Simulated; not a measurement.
# C2H5BSSi: harmonic frequencies at the relaxed geometry

At which frequencies does C2H5BSSi vibrate? Wanted for C2H5BSSi: harmonic frequencies at the relaxed geometry. SMILES: SC1=C[SiH2]B1.

All numbers are computed with an electronic-structure code, driven from Python. Level of theory: CAM-B3LYP/6-31G*.

## Step 1: The structure

Bond lengths: S1–C2 1.751 Å, C2–C3 1.394 Å, C3–Si4 1.870 Å, C2–B5 1.605 Å, Si4–B5 1.753 Å, S1–H6 1.462 Å, C3–H7 1.024 Å, Si4–H8 1.483 Å, Si4–H9 1.435 Å, B5–H10 1.194 Å. Angles (14 of 16 angles, heavy atoms first): S1–C2–C3 131.3°, S1–C2–B5 128.6°, C3–C2–B5 100.0°, C2–C3–Si4 91.7°, C3–Si4–B5 78.8°, C2–B5–Si4 89.5°, C2–S1–H6 92.6°, C2–C3–H7 134.4°, Si4–C3–H7 133.8°, C3–Si4–H8 109.7°, C3–Si4–H9 113.0°, B5–Si4–H8 114.4°, B5–Si4–H9 117.6°, C2–B5–H10 137.3°.

No structure file is read: the coordinates are typed or built in the script.

## Step 2: The code

freq_c2h5bssi.py reads:

```python
# -*- coding: utf-8 -*-
from dataclasses import dataclass
import itertools
import warnings

import dft as az
from ase import Atoms
from ase.data import atomic_numbers, covalent_radii
from ase.thermochemistry import IdealGasThermo
import numpy as np


@dataclass(frozen=True)
class RunConfig:
    basis: str = "6-31G*"
    functional: str = "cam_b3lyp"


settings = RunConfig()


def main():
    warnings.simplefilter("ignore", az.DeckWarning)

    geometry_ang = [
        ("S", (0.016, 1.6549, -2.0344)),
        ("C", (-0.0063, 0.4764, -0.7399)),
        ("C", (-0.9634, -0.4669, -0.3702)),
        ("Si", (0.1284, -1.121, 0.9996)),
        ("B", (1.1372, 0.1512, 0.3378)),
        ("H", (-0.6174, 2.6785, -1.204)),
        ("H", (-1.8865, -0.7299, -0.7277)),
        ("H", (-0.4751, -0.8024, 2.3163)),
        ("H", (0.5432, -2.4782, 0.7851)),
        ("H", (2.207, 0.5863, 0.6404)),
    ]
    c2h5bssi = az.Crystal.molecule()
    for symbol, xyz in geometry_ang:
        c2h5bssi = c2h5bssi.atom(symbol, xyz)

    base = (
        c2h5bssi.calculation()
        .basis(gaussian=settings.basis)
        .functional(settings.functional)
    )
    symbols = [site.symbol for site in c2h5bssi.cartesian_sites]
    start = np.array([site.position_ang for site in c2h5bssi.cartesian_sites], dtype=float)
    r = base.relax(force_tolerance=0.003).run().report
    end = np.array(r["positions_ang"])

    radius = [covalent_radii[atomic_numbers[s]] for s in symbols]
    span = lambda where, i, j: np.linalg.norm(where[i] - where[j])
    bonded = [(i, j) for i, j in itertools.combinations(range(len(symbols)), 2) if min(span(start, i, j), span(end, i, j)) < 1.2 * (radius[i] + radius[j])]
    print("pair        before    after (A)")
    for i, j in bonded:
        print(f"{symbols[i]}{i}-{symbols[j]}{j}".ljust(10), f"{span(start, i, j):8.4f} {span(end, i, j):8.4f}")

    minimum = az.Crystal.molecule()
    for symbol, place in zip(symbols, end):
        minimum = minimum.atom(symbol, place.tolist())
    vibrating = (
        minimum.calculation()
        .basis(gaussian=settings.basis)
        .functional(settings.functional)
        .phonons(temperatures=(298.15, 498.15, 100))
    )
    vib = vibrating.run().report["vibrations"]
    sums = vib["harmonic_sums"]
    modes = [m["omega_inv_cm"] for m in sums["modes_at_gamma"] if m["rigid_motion"] == "no"]
    for number, w in enumerate(modes, start=1):
        print(f"mode {number:2d} {w:9.1f} 1/cm {w / 8065.544 * 1000:8.2f} meV")
    print("imaginary modes:", sum(w < 0 for w in modes), " zero-point energy:", round(sums["zero_point_energy_ev"], 4), "eV")
    gas = IdealGasThermo(vib_energies=[w / 8065.544 for w in modes if w > 0], geometry="linear" if len(modes) == 3 * len(symbols) - 5 else "nonlinear",
                         atoms=Atoms(symbols, positions=end), symmetrynumber=1, spin=0.0)
    print(f"H(298 K) - E = {gas.get_enthalpy(298.15, verbose=False):.4f} eV")
    print(f"S(298 K, 1 bar) = {96485.33 * gas.get_entropy(298.15, 1e5, verbose=False):.1f} J/(mol K) with symmetry number 1")


if __name__ == "__main__":
    main()
```

## Step 3: What the engine is handed

The package turns the script's settings into the engine's input (first run):

```yaml
crystal:
  periodic: [false, false, false]
  atoms:
    - { symbol: S, position_ang: [0.016, 1.6549, -2.0344] }
    - { symbol: C, position_ang: [-0.0063, 0.4764, -0.7399] }
    - { symbol: C, position_ang: [-0.9634, -0.4669, -0.3702] }
    - { symbol: Si, position_ang: [0.1284, -1.121, 0.9996] }
    - { symbol: B, position_ang: [1.1372, 0.1512, 0.3378] }
    - { symbol: H, position_ang: [-0.6174, 2.6785, -1.204] }
    - { symbol: H, position_ang: [-1.8865, -0.7299, -0.7277] }
    - { symbol: H, position_ang: [-0.4751, -0.8024, 2.3163] }
    - { symbol: H, position_ang: [0.5432, -2.4782, 0.7851] }
    - { symbol: H, position_ang: [2.207, 0.5863, 0.6404] }
basis:
  gaussian:
    orbitals: "6-31G*"
hamiltonian:
  xc: cam_b3lyp
relax:
  f_tol: 0.003
```

## Step 4: Launch

Run with:

```console
$ python freq_c2h5bssi.py
```

What it wrote:

```text
pair        before    after (A)
S0-C1        1.7507   1.7589
S0-H5        1.4624   1.3438
C1-C2        1.3937   1.3696
C1-B4        1.6046   1.5319
C2-Si3       1.8698   1.8799
C2-H6        1.0243   1.0904
Si3-B4       1.7533   1.9995
Si3-H7       1.4830   1.4848
Si3-H8       1.4353   1.4886
B4-H9        1.1939   1.1916
mode  1      71.1 1/cm     8.82 meV
mode  2     230.2 1/cm    28.54 meV
mode  3     256.6 1/cm    31.82 meV
mode  4     287.3 1/cm    35.62 meV
mode  5     414.6 1/cm    51.41 meV
mode  6     546.0 1/cm    67.70 meV
mode  7     621.4 1/cm    77.05 meV
mode  8     647.0 1/cm    80.22 meV
mode  9     701.7 1/cm    87.00 meV
mode 10     748.5 1/cm    92.80 meV
mode 11     772.4 1/cm    95.77 meV
mode 12     835.7 1/cm   103.61 meV
mode 13     927.8 1/cm   115.03 meV
mode 14     947.4 1/cm   117.46 meV
mode 15     981.7 1/cm   121.72 meV
mode 16    1006.1 1/cm   124.74 meV
mode 17    1115.6 1/cm   138.32 meV
mode 18    1287.3 1/cm   159.60 meV
mode 19    1522.8 1/cm   188.80 meV
mode 20    2254.3 1/cm   279.50 meV
mode 21    2270.2 1/cm   281.47 meV
mode 22    2710.5 1/cm   336.06 meV
mode 23    2748.3 1/cm   340.74 meV
mode 24    3180.9 1/cm   394.39 meV
imaginary modes: 0  zero-point energy: 1.6791 eV
H(298 K) - E = 1.8788 eV
S(298 K, 1 bar) = 332.7 J/(mol K) with symmetry number 1
```

Wall time 7.3 min (1 thread of Arm Neoverse V1, shared host); peak memory 0.36 GiB.

## Step 5: What changed from run to run

The engine's inputs for the other runs:

Run 2, against run 1:

```diff
@@ -4,10 +4,10 @@
-    - { symbol: S, position_ang: [0.016, 1.6549, -2.0344] }
-    - { symbol: C, position_ang: [-0.0063, 0.4764, -0.7399] }
-    - { symbol: C, position_ang: [-0.9634, -0.4669, -0.3702] }
-    - { symbol: Si, position_ang: [0.1284, -1.121, 0.9996] }
-    - { symbol: B, position_ang: [1.1372, 0.1512, 0.3378] }
-    - { symbol: H, position_ang: [-0.6174, 2.6785, -1.204] }
-    - { symbol: H, position_ang: [-1.8865, -0.7299, -0.7277] }
-    - { symbol: H, position_ang: [-0.4751, -0.8024, 2.3163] }
-    - { symbol: H, position_ang: [0.5432, -2.4782, 0.7851] }
-    - { symbol: H, position_ang: [2.207, 0.5863, 0.6404] }
+    - { symbol: S, position_ang: [-0.7350992769681195, 1.9254394488381368, -1.582813588589348] }
+    - { symbol: C, position_ang: [-0.23663199401296406, 0.6290118796690654, -0.5036081400429778] }
+    - { symbol: C, position_ang: [-0.8325336585312024, -0.6006108115354373, -0.41055968955625244] }
+    - { symbol: Si, position_ang: [0.07078772933198679, -1.2064023813855822, 1.1227282847301066] }
+    - { symbol: B, position_ang: [1.0383241427855279, 0.3340558383448449, 0.29285295103501824] }
+    - { symbol: H, position_ang: [0.3385195183794865, 2.7119758817796473, -1.3971506013313912] }
+    - { symbol: H, position_ang: [-1.567582968587716, -0.9917409172229376, -1.1146671066380183] }
+    - { symbol: H, position_ang: [-0.6963053064489041, -0.9921914190487675, 2.375872126078972] }
+    - { symbol: H, position_ang: [0.5665914270660728, -2.610004108688745, 1.1283926281210968] }
+    - { symbol: H, position_ang: [2.137030386985833, 0.7493665892497741, 0.09195313619279451] }
@@ -19,2 +19,5 @@
-relax:
-  f_tol: 0.003
+phonons:
+  temperatures:
+    t_min: 298.15
+    t_max: 498.15
+    t_step: 100.0
```

## Step 6: The engine's runs

One row for each of the 2 runs:

| run | kind of run | energy from run 2 (eV) | SCF cycles in all | CPU time (s) |
| --- | --- | --- | --- | --- |
| 1 | relaxation | 0.0000 | 210 | 180 |
| 2 | phonons | 0.0000 | 377 | 260 |

## Step 7: How the relaxation of run 1 went

The steps of the relaxation:

```
step  energy from step 1 (eV)  largest force component (eV/Å)
   1                   0.0000                          4.1586
   2                  -1.0442                          1.9710
   3                  -1.2956                          0.5210
   4                  -1.2513                          1.1078
   5                  -1.3294                          0.1348
   6                  -1.3424                          0.1990
   7                  -1.3598                          0.5587
   8                  -1.4006                          0.5183
   9                  -1.4500                          0.3593
  10                  -1.4981                          0.2089
  11                  -1.5001                          0.4513
  12                  -1.5198                          0.6944
  13                  -1.5059                          0.8997
  14                  -1.5382                          0.0992
  15                  -1.5387                          0.0444
  16                  -1.5393                          0.0411
  17                  -1.5401                          0.0603
  18                  -1.5407                          0.1075
  19                  -1.5414                          0.0826
  20                  -1.5423                          0.0266
  21                  -1.5429                          0.0360
  22                  -1.5430                          0.0653
  23                  -1.5432                          0.0345
  24                  -1.5433                          0.0128
  25                  -1.5433                          0.0102
  26                  -1.5433                          0.0047
  27                  -1.5433                          0.0035
  28                  -1.5433                          0.0008
```

Step 1 is the start. Steps 4, 13 were tried and not accepted.

Before: Bond lengths: S1–C2 1.751 Å, C2–C3 1.394 Å, C3–Si4 1.870 Å, C2–B5 1.605 Å, Si4–B5 1.753 Å, S1–H6 1.462 Å, C3–H7 1.024 Å, Si4–H8 1.483 Å, Si4–H9 1.435 Å, B5–H10 1.194 Å. Angles (14 of 16 angles, heavy atoms first): S1–C2–C3 131.3°, S1–C2–B5 128.6°, C3–C2–B5 100.0°, C2–C3–Si4 91.7°, C3–Si4–B5 78.8°, C2–B5–Si4 89.5°, C2–S1–H6 92.6°, C2–C3–H7 134.4°, Si4–C3–H7 133.8°, C3–Si4–H8 109.7°, C3–Si4–H9 113.0°, B5–Si4–H8 114.4°, B5–Si4–H9 117.6°, C2–B5–H10 137.3°.

After: Bond lengths: S1–C2 1.759 Å, C2–C3 1.370 Å, C3–Si4 1.880 Å, C2–B5 1.532 Å, Si4–B5 1.999 Å, S1–H6 1.344 Å, C3–H7 1.090 Å, Si4–H8 1.485 Å, Si4–H9 1.489 Å, B5–H10 1.192 Å. Angles (14 of 16 angles, heavy atoms first): S1–C2–C3 125.5°, S1–C2–B5 134.2°, C3–C2–B5 98.9°, C2–C3–Si4 97.8°, C3–Si4–B5 69.3°, C2–B5–Si4 87.8°, C2–S1–H6 96.9°, C2–C3–H7 124.9°, Si4–C3–H7 137.3°, C3–Si4–H8 113.2°, C3–Si4–H9 117.8°, B5–Si4–H8 119.3°, B5–Si4–H9 124.5°, C2–B5–H10 127.8°.

## Step 8: Vibrations

Frequencies (cm⁻¹; negative: imaginary): 71, 230, 257, 287, 415, 546, 621, 647, 702, 749, 772, 836, 928, 947, 982, 1006, 1116, 1287, 1523, 2254, 2270, 2711, 2748, 3181.

## Step 9: Results

| quantity | value |
| --- | --- |
| runs compared | 2 |
| moves of the relaxation of run 1 | 25 |
| energy gained in run 1 | 1.543 eV |
| last largest force component of run 1 | 0.0008 eV/Å |
| highest frequency | 3181 cm⁻¹ |
| imaginary modes | 0 |
| zero-point energy | 1.679 eV |

What this shows: Run 1: The relaxation took 25 moves; the largest shift is 0.976 Å, of atom 6 (H). So large a move can change the bonding: the results belong to the relaxed structure. All frequencies are real, so the geometry is a minimum. The values are harmonic; measured fundamentals also hold anharmonic shifts, mostly downward for stretches. The frequencies are harmonic and unscaled, in a modest basis. The entropy takes a symmetry number of 1; a symmetric molecule's is lower by R ln(sigma).
